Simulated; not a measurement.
## MgB: the effect of target pressure

The system is MgB.

```xyz
2
Lattice="2.8952 0.0000 0.0000 0.0000 2.8952 0.0000 0.0000 0.0000 2.8952" Properties=species:S:1:pos:R:3 pbc="T T T"
Mg    0.0000    0.0000    0.0000
B     1.4476    1.4476    1.4476
```

The cell was built by a generator and needn't be a form met in nature.

Alike in all runs:

```yaml
Program: an electronic-structure code
Task: relaxation of cell and atoms
Functional: r2SCAN
Potentials_or_basis: built-in PAW
Cutoff: "500 eV (not typed: the program's choice for these potentials)"
k_mesh: 9 × 9 × 9
Occupations: fermi-dirac, width 0.05 eV
Spin: no spin polarisation
```

Each run relaxes the cell or the atoms first.

Q: One run gave: relaxed volume 11.75 Å³/atom. Which target pressure did it use?
A. 20 GPa
B. 2 GPa
C. 30 GPa
D. 5 GPa
E. 10 GPa

A: B.

| target pressure | relaxed volume (Å³/atom) |
| --- | --- |
| 0 GPa | 12.02 |
| 2 GPa | 11.75 |
| 5 GPa | 11.41 |
| 10 GPa | 10.93 |
| 20 GPa | 10.19 |
| 30 GPa | 9.63 |

Caveats: the plane-wave basis is chosen anew once the cell has moved, so the energies of steps on either side of that aren't comparable; the PAW data sets come from PBE, with cores solved anew for the run's functional, which leaves a small shift of forces and pressure; the volume moved by over 15 % (some runs).

Runs at the PBE level aren't shown here.

Run times: 6 timed runs behind this (r2SCAN cell relaxation; inputs of 2 atoms) needed 4.2 to 5.8 s of wall time each (median 4.8 s), on 2 threads of Arm Neoverse V2. Launch command: `dft run input.yaml --threads 2 --pin off --max-ram 5632MiB --backend cpu --events-out ev --progress --plain --runs-dir out`. The hosts were shared with other jobs. The program was a development build.
